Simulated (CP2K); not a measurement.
# AlH3Se (SMILES [AlH2][SeH]): PM6

What is the energy change on altering one bond length of AlH3Se at PM6? 

Program for the calculation: CP2K 2026.2.

4 further runs of the same task are left out: 4 set aside as unsound or not needed.

## Step 1: The molecule

AlH3Se: 5 atoms, total charge 0, spin state singlet. SMILES: `[AlH2][SeH]`. Geometry: relaxed at PBE0-D4/def2-TZVP.

Bond lengths: Al1–Se2 2.314 Å, Al1–H3 1.579 Å, Al1–H4 1.580 Å, Se2–H5 1.469 Å. Angles: Al1–Se2–H5 92.2°, Se2–Al1–H3 116.3°, Se2–Al1–H4 119.2°, H3–Al1–H4 124.5°.

## Step 2: Energy and gradient at PM6

The input, gas.inp:

```
&GLOBAL
  PROJECT gas
  RUN_TYPE ENERGY_FORCE
  PRINT_LEVEL MEDIUM
&END

&FORCE_EVAL
  METHOD QS
  &DFT
    CHARGE 0
    MULTIPLICITY 1
    ! Quickstep
    &QS
      METHOD PM6
      EPS_DEFAULT 1.0E-10
      &SE
        &COULOMB
          CUTOFF [angstrom] 50
          RC_RANGE [angstrom] 0
        &END
        &EXCHANGE
          CUTOFF [angstrom] 50
          RC_RANGE [angstrom] 0
        &END
      &END
    &END
    &POISSON
      PERIODIC NONE
      POISSON_SOLVER ANALYTIC
    &END
    &SCF
      SCF_GUESS ATOMIC
      EPS_SCF 1.0E-06
      MAX_SCF 80
      ADDED_MOS 8
      &DIAGONALIZATION
        ALGORITHM STANDARD
      &END
      &MIXING
        METHOD DIRECT_P_MIXING
        ALPHA 0.4
      &END
    &END
    &PRINT
      &MOMENTS
        PERIODIC F
        REFERENCE COM
        MAX_MOMENT 1
      &END
      &MO ON
        ENERGIES T
        OCCUPATION_NUMBERS T
        NDIGITS 6
        &EACH
          QS_SCF 0
        &END
        ADD_LAST NUMERIC
      &END
      &HIRSHFELD OFF
      &END
    &END
  &END
  &SUBSYS
    ! vacuum box
    &CELL
      ABC [angstrom] 14.6 14.5 14.7
      PERIODIC NONE
    &END
    &COORD
      SCALED T
      Al   0.46715068   0.45708621   0.50650680
      Se   0.55656849   0.58655517   0.53073129
      H    0.41224658   0.41970690   0.59142517
      H    0.46448630   0.41223793   0.40857483
      H    0.58775342   0.58776207   0.43573810
    &END
  &END
  &PRINT
    &FORCES ON
    &END
  &END
&END
```

The run is started by

```console
OMP_NUM_THREADS=1 cp2k.psmp gas.inp > gas.out
```

Standard output:

```text
CP2K| version string:                                       CP2K version 2026.2
[...]
 GLOBAL| Method name                                                        CP2K
[...]
 GLOBAL| Run type                                                   ENERGY_FORCE
[...]
                             - Atoms:                                          5
[...]
                             - Spherical basis functions:                     16
[...]
 Number of electrons:                                                         12
[...]
     1 P_Mix/Diag. 0.40E+00    0.0     0.94238816        -6.3171031663 -6.32E+00
[...]
    15 DIIS/Diag.  0.23E-06    0.0     0.00000043        -8.7016647950 -5.81E-12
  *** SCF run converged in    15 steps ***
  Core-core repulsion energy [eV]:                            239.16696508028076
  Core Hamiltonian energy [eV]:                              -337.68605386811913
  Two-electron integral energy [eV]:                         -276.53050427907829
  Electronic energy [eV]:                                    -475.95130600765827
  Total energy [eV]:                                         -236.78434092737749
  Atomic reference energy [eV]:                               233.65701768673978
  Heat of formation [kcal/mol]:                               -72.11779289041500
[...]
 SE_DIPOLE| Moment [Debye]          0.40744043       1.02237672       1.15166412
 SE_DIPOLE| Derivative [a.u.]       0.00000000       0.00000000       0.00000000
 ENERGY| Total FORCE_EVAL ( QS ) energy [hartree]             -8.701664794983765
 FORCES| Atomic forces [hartree/bohr]
 FORCES|   Atom     x               y               z               |f|
 FORCES|      1  1.30059362E-01  1.87379278E-01  3.62796098E-02   2.30960259E-01
 FORCES|      2 -1.31879755E-01 -1.89049053E-01 -3.44993861E-02   2.33070851E-01
 FORCES|      3  1.85936182E-03  1.51358371E-04 -5.56305433E-03   5.86751304E-03
 FORCES|      4 -4.51594875E-04  1.81078113E-03  5.83523512E-03   6.12640475E-03
 FORCES|      5  4.12626424E-04 -2.92364843E-04 -2.05240451E-03   2.11378855E-03
 FORCES| Sum    -7.63278329E-17  1.24900090E-16  4.16333634E-17
 FORCES| Total atomic force                                       1.52181824E-16
[...]
```

Wall time 0.28 s (1 thread of Arm Neoverse V1, shared host).

## Step 3: The distorted shape, same level

The input, run.inp:

```
&GLOBAL
    PROJECT_NAME run
    RUN_TYPE ENERGY_FORCE
    PRINT_LEVEL MEDIUM
&END GLOBAL

&FORCE_EVAL
    METHOD QUICKSTEP
    &DFT
        CHARGE 0
        MULTIPLICITY 1
        &QS
            METHOD PM6
            EPS_DEFAULT 1.0E-10
            &SE
                &COULOMB
                    CUTOFF [angstrom] 50
                    RC_RANGE [angstrom] 0
                &END COULOMB
                &EXCHANGE
                    CUTOFF [angstrom] 50
                    RC_RANGE [angstrom] 0
                &END EXCHANGE
            &END SE
        &END QS
        &POISSON
            PERIODIC NONE
            POISSON_SOLVER ANALYTIC
        &END POISSON
        &SCF
            SCF_GUESS ATOMIC
            EPS_SCF 1.0E-06
            MAX_SCF 80
            ADDED_MOS 8
            &DIAGONALIZATION
                ALGORITHM STANDARD
            &END DIAGONALIZATION
            &MIXING
                METHOD DIRECT_P_MIXING
                ALPHA 0.4
            &END MIXING
        &END SCF
        &PRINT
            &MOMENTS
                PERIODIC F
                REFERENCE COM
                MAX_MOMENT 1
            &END MOMENTS
            &MO ON
                ENERGIES T
                OCCUPATION_NUMBERS T
                NDIGITS 6
                &EACH
                    QS_SCF 0
                &END EACH
                ADD_LAST NUMERIC
            &END MO
            &HIRSHFELD OFF
            &END HIRSHFELD
        &END PRINT
    &END DFT
    &SUBSYS
        &CELL
            ABC [angstrom] 15.4 15 15.9
            PERIODIC NONE
        &END CELL
        &COORD
            SCALED T
            Al   0.49488234   0.47297280   0.46676220
            Se   0.57965506   0.59812613   0.48915843
            H    0.39078000   0.40070720   0.62377868
            H    0.49235636   0.42961947   0.37622132
            H    0.60922000   0.59929280   0.40133453
        &END COORD
    &END SUBSYS
    &PRINT
        &FORCES ON
        &END FORCES
    &END PRINT
&END FORCE_EVAL
```

The run is started by

```console
OMP_NUM_THREADS=1 cp2k.psmp -i run.inp -o run.out
```

Standard output:

```text
CP2K| version string:                                       CP2K version 2026.2
[...]
 GLOBAL| Method name                                                        CP2K
[...]
 GLOBAL| Run type                                                   ENERGY_FORCE
[...]
 GENERATE| WARNING:: No connections detected for Hydrogen - Atom Nr:         3 !
 GENERATE|  Preliminary Number of Bonds generated:                             0
 GENERATE|  Achieved consistency in connectivity generation.
[...]
                             - Atoms:                                          5
[...]
                             - Spherical basis functions:                     16
[...]
 Number of electrons:                                                         12
[...]
     1 P_Mix/Diag. 0.40E+00    0.0     0.93796965        -6.5060308422 -6.51E+00
[...]
    16 DIIS/Diag.  0.97E-07    0.0     0.00000019        -8.5064353634 -1.18E-12
  *** SCF run converged in    16 steps ***
  Core-core repulsion energy [eV]:                            218.96030899488130
  Core Hamiltonian energy [eV]:                              -329.60548597471580
  Two-electron integral energy [eV]:                         -241.65340188983896
  Electronic energy [eV]:                                    -450.43218691963528
  Total energy [eV]:                                         -231.47187792475395
  Atomic reference energy [eV]:                               233.65701768673978
  Heat of formation [kcal/mol]:                                50.39052399309014
[...]
 SE_DIPOLE| Moment [Debye]          0.83511015       1.34802161       0.57384132
 SE_DIPOLE| Derivative [a.u.]       0.00000000       0.00000000       0.00000000
 ENERGY| Total FORCE_EVAL ( QS ) energy [hartree]             -8.506435363410800
 FORCES| Atomic forces [hartree/bohr]
 FORCES|   Atom     x               y               z               |f|
 FORCES|      1  1.16289095E-01  1.78318390E-01  5.83280972E-02   2.20732346E-01
 FORCES|      2 -1.31971949E-01 -1.87515150E-01 -3.05430703E-02   2.31325325E-01
 FORCES|      3  1.75083468E-02  1.18176853E-02 -2.73157533E-02   3.45304253E-02
 FORCES|      4 -2.00500723E-03 -1.82033413E-03  2.04287471E-03   3.39219802E-03
 FORCES|      5  1.79514940E-04 -8.00591113E-04 -2.51214826E-03   2.64273734E-03
 FORCES| Sum     6.24500451E-17 -6.93889390E-18  1.38777878E-17
 FORCES| Total atomic force                                       6.43486548E-17
[...]
```

Wall time 0.28 s (1 thread of Arm Neoverse V1, shared host).

## Step 4: Summary of results

At PM6:

| quantity | value |
| --- | --- |
| first shape: total energy | -8.70166 Eh |
| first shape: dipole moment | 1.59 D |
| first shape: HOMO energy | -9.09 eV |
| first shape: LUMO energy | 0.22 eV |
| first shape: HOMO–LUMO gap | 9.31 eV |
| first shape: heat of formation at this unrelaxed shape | -72.1 kcal/mol |
| first shape: largest force on an atom | 11.985 eV/Å |
| distorted shape: total energy | -8.50644 Eh |
| distorted shape: dipole moment | 1.69 D |
| distorted shape: HOMO energy | -6.96 eV |
| distorted shape: LUMO energy | -1.82 eV |
| distorted shape: HOMO–LUMO gap | 5.14 eV |
| distorted shape: heat of formation at this unrelaxed shape | 50.4 kcal/mol |
| distorted shape: largest force on an atom | 11.895 eV/Å |
| energy change with the Al1–H3 bond stretched from 1.579 to 3.159 Å | 5.312 eV |

**Reading.** One bond (distorted shape) is far stretched, which a spin-restricted single reference describes badly. With the Al1–H3 bond stretched from 1.579 to 3.159 Å the energy rises by 5.31 eV (123 kcal/mol). The first shape isn't relaxed at this level, so the change isn't measured from a minimum. A restricted reference can't describe the breaking bond well at this length. The largest force (first shape) is 11.98 eV/Å: too large for a shape near rest, so the state or the gradient is in doubt.
